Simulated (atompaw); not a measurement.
**Tantalum: generating and testing a PAW (atompaw) potential**

Task: generate the file, and judge it by its logarithmic derivatives, its ghosts and its cutoff.

The numbers are computed with atompaw 4.2.0.5 (PBE, scalar-relativistic, spin-unpolarised reference atom).

## 1. Settings

Typed settings, in words:

```json
{"element": "tantalum (Ta, Z = 73)", "type": "PAW", "frozen core": "[Xe]", "valence charge": "19", "reference configuration": "4f14 5d3 6s2 6p0", "partial waves": "6s (bound): rc 3.00 bohr; 6s channel at 0.05 Ry: rc 3.00 bohr; 6p (bound, empty): rc 3.00 bohr; 6p channel at 0.25 Ry: rc 3.00 bohr; 5d (bound): rc 2.05 bohr; 5d channel at 1.85 Ry: rc 2.05 bohr; 4f (bound): rc 1.10 bohr; 4f channel at -0.2 Ry: rc 1.10 bohr", "local potential": "bessel scheme, radius 3.00 bohr", "core correction": "smooth core density matched at 1.50 bohr", "augmentation charge": "besselshape compensation charge, radius 2.85 bohr; PAW radius 3.00 bohr; waves and projectors: custom polynom2 7 10 vanderbiltortho"}
```

The nodes and maxima of the atom's own shells, from an earlier all-electron run, set the scale for the radii.

All-electron outer shells of the reference configuration (PBE, scalar-relativistic, ld1.x):

```tsv
shell	level (eV)	outermost node (bohr)	outermost maximum (bohr)
5s	-73.00	0.54	0.98
5p	-39.40	0.58	1.13
4f	-24.70	–	0.44
6s	-5.44	1.32	2.78
5d	-3.59	0.65	1.58
6p	-1.39	1.60	3.89
```

## 2. Generation

Contents of Ta.input:

```
Ta 73
GGA-PBE scalarrelativistic loggrid 2001 logderivrange -4 5 226
6 6 5 4 0 0
6 1 0
5 2 3
0 0 0
c
c
c
c
c
v
c
c
c
c
v
c
c
v
v
3
3.00 2.85 3.00 1.50
y
0.05
n
y
0.25
n
y
1.85
n
y
-0.2
n
custom polynom2 7 10 vanderbiltortho besselshape
bessel
3.00
3.00
3.00
3.00
2.05
2.05
1.10
1.10
PWSCFOUT
UPFDX 0.0125d0 UPFXMIN -7.d0 UPFZMESH 73.d0
END
```

Run with:

```
$ atompaw < Ta.input > Ta.log
```

What the program wrote to the file Ta (summary file):

```text
 Completed calculations for Ta (AE)

 Exchange-correlation type: GGA, Perdew-Burke-Ernzerhof

 Radial integration grid is logarithmic 
 r0 =   9.3554737E-05 h =   6.8294958E-03   n =      2001 rmax =   8.0000000E+01

 Scalar relativistic calculation

 AEatom converged in  43 iterations
   nz     =  73.00
   delta  =       8.884268174198E-16

 All Electron Orbital energies:         
  n  l      occupancy      energy
  1  0      2.0000000E+00 -4.9517611E+03
  2  0      2.0000000E+00 -8.5075511E+02
  3  0      2.0000000E+00 -1.9489399E+02
  4  0      2.0000000E+00 -3.9735982E+01
  5  0      2.0000000E+00 -5.3656030E+00
  6  0      2.0000000E+00 -4.0001938E-01
  2  1      6.0000000E+00 -7.4547659E+02
  3  1      6.0000000E+00 -1.6358634E+02
  4  1      6.0000000E+00 -2.9468056E+01
  5  1      6.0000000E+00 -2.8957808E+00
  6  1      0.0000000E+00 -1.0224205E-01
  3  2      1.0000000E+01 -1.2708084E+02
  4  2      1.0000000E+01 -1.6330929E+01
  5  2      3.0000000E+00 -2.6392425E-01
  4  3      1.4000000E+01 -1.8157344E+00

 Total energy
   Total                    :   -31209.11876369288075

 ---
 Completed calculations for Ta (SC)

 Exchange-correlation type: GGA, Perdew-Burke-Ernzerhof

 Radial integration grid is logarithmic 
 r0 =   9.3554737E-05 h =   6.8294958E-03   n =      2001 rmax =   8.0000000E+01

 Scalar relativistic calculation

 SCatom converged in   3 iterations
   nz     =  73.00
   delta  =       2.180465787662E-17

 Valence Electron Orbital energies:         
  n  l      occupancy      energy
   6  0      2.0000000E+00 -4.0001938E-01
   6  1      0.0000000E+00 -1.0224205E-01
   5  2      3.0000000E+00 -2.6392425E-01
   4  3      1.4000000E+01 -1.8157344E+00

 Total energy
   Total                    :   -31209.11876374655549
   Valence                  :     -940.42867033851837

 PAW parameters: 
       lmax =            3
         rc =    3.0157205243774672     
        irc =         1521
   rc_shape =    2.8553689744620292     
    rc_vloc =    3.0157205243774672     
    rc_core =    1.5026030464411211     
   Vloc: truncated form - Vps(r)=A.sin(qr)/r for r<rc
   Projector type: improved polynomial pseudization + Vanderbilt ortho.
   Bessel compensation charge shape zeroed at   2.8554E+00

 Number of basis functions     8
 No.   n  nodes  l      Energy         Cp coeff         Occ
  1    6    5    0   -0.4000194E+00  0.3777648E+03  0.2000000E+01
  2  999    6    0    0.5000000E-01  0.5475820E+02  0.0000000E+00
  3    6    4    1   -0.1022421E+00  0.2329370E+04  0.0000000E+00
  4  999    5    1    0.2500000E+00  0.3105186E+03  0.0000000E+00
  5    5    2    2   -0.2639243E+00 -0.4578469E+01  0.3000000E+01
  6  999    3    2    0.1850000E+01 -0.3921425E+01  0.0000000E+00
  7    4    0    3   -0.1815734E+01 -0.2622658E+00  0.1400000E+02
  8  999    1    3   -0.2000000E+00 -0.1177053E+02  0.0000000E+00

 Eigenvalues of overlap operator (in the basis of projectors):
    1        2.46003223E-01
    2        1.07666375E+00
    3        1.53549923E+00
    4        6.36635385E+00
    5        7.26036743E+00
    6        3.10249024E+02
    7        8.06104252E+03
    8        1.07530206E+04

 Orbital leakage outside PAW augmentation regions
   orb  is_core?  %out_of_sphere
   1 0    T           0.00
   2 0    T           0.00
   3 0    T           0.00
   4 0    T           0.00
   5 0    T           0.03
   6 0    F          54.42
   2 1    T           0.00
   3 1    T           0.00
   4 1    T           0.00
   5 1    T           0.34
   6 1    F          85.86
   3 2    T           0.00
   4 2    T           0.00
   5 2    F          19.89
   4 3    F           0.02

 Summary of PAW energies
   Total valence energy     :   -940.42867074987078
   Smooth energy            :     57.45239420467446
   One center               :   -997.88106495454520
   Smooth kinetic           :     68.38812613744705
   Vloc energy              :      6.47182984156138
   Smooth exch-corr         :    -19.10306749613952
   One-center xc            :   -611.06643288142209
```

It took 9.8 s on 1 thread of Intel Xeon 6975P-C, shared host.

All-electron and pseudo partial waves u(r) = r·R(r), from the program's wave files:

| r (bohr) | 6s AE | 6s PS |
| --- | --- | --- |
| 0.115 | -0.0801 | 0.0293 |
| 0.231 | 0.0036 | 0.0589 |
| 0.346 | 0.1778 | 0.0885 |
| 0.462 | 0.1001 | 0.1187 |
| 0.577 | -0.0739 | 0.1490 |
| 0.692 | -0.2157 | 0.1798 |
| 0.808 | -0.2846 | 0.2113 |
| 0.923 | -0.2834 | 0.2431 |
| 1.038 | -0.2313 | 0.2752 |
| 1.154 | -0.1470 | 0.3079 |
| 1.269 | -0.0477 | 0.3405 |
| 1.385 | 0.0566 | 0.3733 |
| 1.500 | 0.1568 | 0.4056 |
| 1.615 | 0.2490 | 0.4372 |
| 1.731 | 0.3315 | 0.4681 |
| 1.846 | 0.4020 | 0.4972 |
| 1.962 | 0.4616 | 0.5247 |
| 2.077 | 0.5099 | 0.5495 |
| 2.192 | 0.5483 | 0.5715 |
| 2.308 | 0.5778 | 0.5902 |
| 2.423 | 0.5990 | 0.6049 |
| 2.538 | 0.6131 | 0.6154 |
| 2.654 | 0.6210 | 0.6217 |
| 2.769 | 0.6234 | 0.6236 |
| 2.885 | 0.6212 | 0.6213 |
| 3.000 | 0.6151 | 0.6151 |

## 3. Logarithmic derivatives

Taken from the files of the generation run. The phase is arctan(r·u′/u) with u = r·R, unwrapped, with energies in Ry. A pole is an energy at which the radial function vanishes at the test radius. The pseudo phase is shifted by a multiple of π to meet the all-electron one at the reference energy. Levels narrower than the energy grid can be missing from the poles. The last column is the largest difference on the grid between −1 and +1 Ry.

| channel | radius (bohr) | reference (Ry) | poles AE | poles PS | window around the reference with phases within 0.05 rad (Ry) | largest difference near zero (rad) |
| --- | --- | --- | --- | --- | --- | --- |
| s | 3.02 | -0.40 | 1.16 | 1.16, 3.70 | below 2.6 | 0.000 |
| p | 3.02 | -0.10 | -2.86, 2.45 | 1.86, 3.72 | -2.6 to 1.7 | 0.003 |
| d | 3.02 | -0.26 | 0.13, 4.76 | 0.13, 4.87 | the whole range | 0.001 |
| f | 3.02 | -1.82 | -1.82, 2.99 | -1.82, 3.31 | below 1.2 | 0.005 |

Phases (rad) along the scan:

| E (Ry) | f AE | f PS | s AE | s PS |
| --- | --- | --- | --- | --- |
| -4.00 | 1.417 | 1.418 | 1.385 | 1.383 |
| -3.52 | 1.409 | 1.409 | 1.368 | 1.367 |
| -3.04 | 1.399 | 1.399 | 1.346 | 1.345 |
| -2.56 | 1.387 | 1.387 | 1.316 | 1.315 |
| -2.08 | 1.370 | 1.370 | 1.270 | 1.270 |
| -1.60 | -1.784 | -1.784 | 1.191 | 1.191 |
| -1.12 | -1.811 | -1.811 | 1.016 | 1.016 |
| -0.64 | -1.847 | -1.847 | 0.404 | 0.404 |
| -0.16 | -1.902 | -1.902 | -0.935 | -0.935 |
| 0.32 | -2.000 | -2.000 | -1.362 | -1.362 |
| 0.80 | -2.230 | -2.224 | -1.508 | -1.508 |
| 1.28 | -3.037 | -2.979 | -1.587 | -1.589 |
| 1.76 | -4.178 | -4.115 | -1.647 | -1.652 |
| 2.24 | -4.523 | -4.480 | -1.704 | -1.722 |
| 2.72 | -4.661 | -4.620 | -1.774 | -1.860 |
| 3.20 | -4.747 | -4.699 | -1.886 | -3.664 |
| 3.68 | -4.823 | -4.755 | -2.141 | -4.703 |
| 4.16 | -4.920 | -4.805 | -3.033 | -4.851 |
| 4.64 | -5.115 | -4.859 | -4.103 | -5.004 |

## 4. Plane-wave convergence, by spherical Bessel functions

A separate test, outside the generator: the pseudo-atom's Hamiltonian at the reference potential is diagonalised in spherical Bessel functions j_l(qr) that vanish at 20 bohr, with q² up to the cutoff.

Even at 400 Ry an occupied level stays 841 mRy from its reference, so no cutoffs are read. The ghost test is not conclusive.

## 5. Results

| quantity | value |
| --- | --- |
| cutoffs | not determined |
| bound ghosts | not determined |
| largest phase difference near zero energy, channels read | 0.005 rad |
| lowest eigenvalue of the overlap (Bessel basis) | 0.630 (s) |
| share of valence orbitals outside the PAW sphere | 6s 54 %, 6p 86 %, 5d 20 %, 4f 0 % |
| UPF file | written |

In words: Even at 400 Ry an occupied level stays 841 mRy from its reference, so no cutoffs are read. Ghosts could not be judged. Near zero energy the phases of the channels with partial waves agree within 0.005 rad. All of this concerns the isolated atom, not yet a solid.
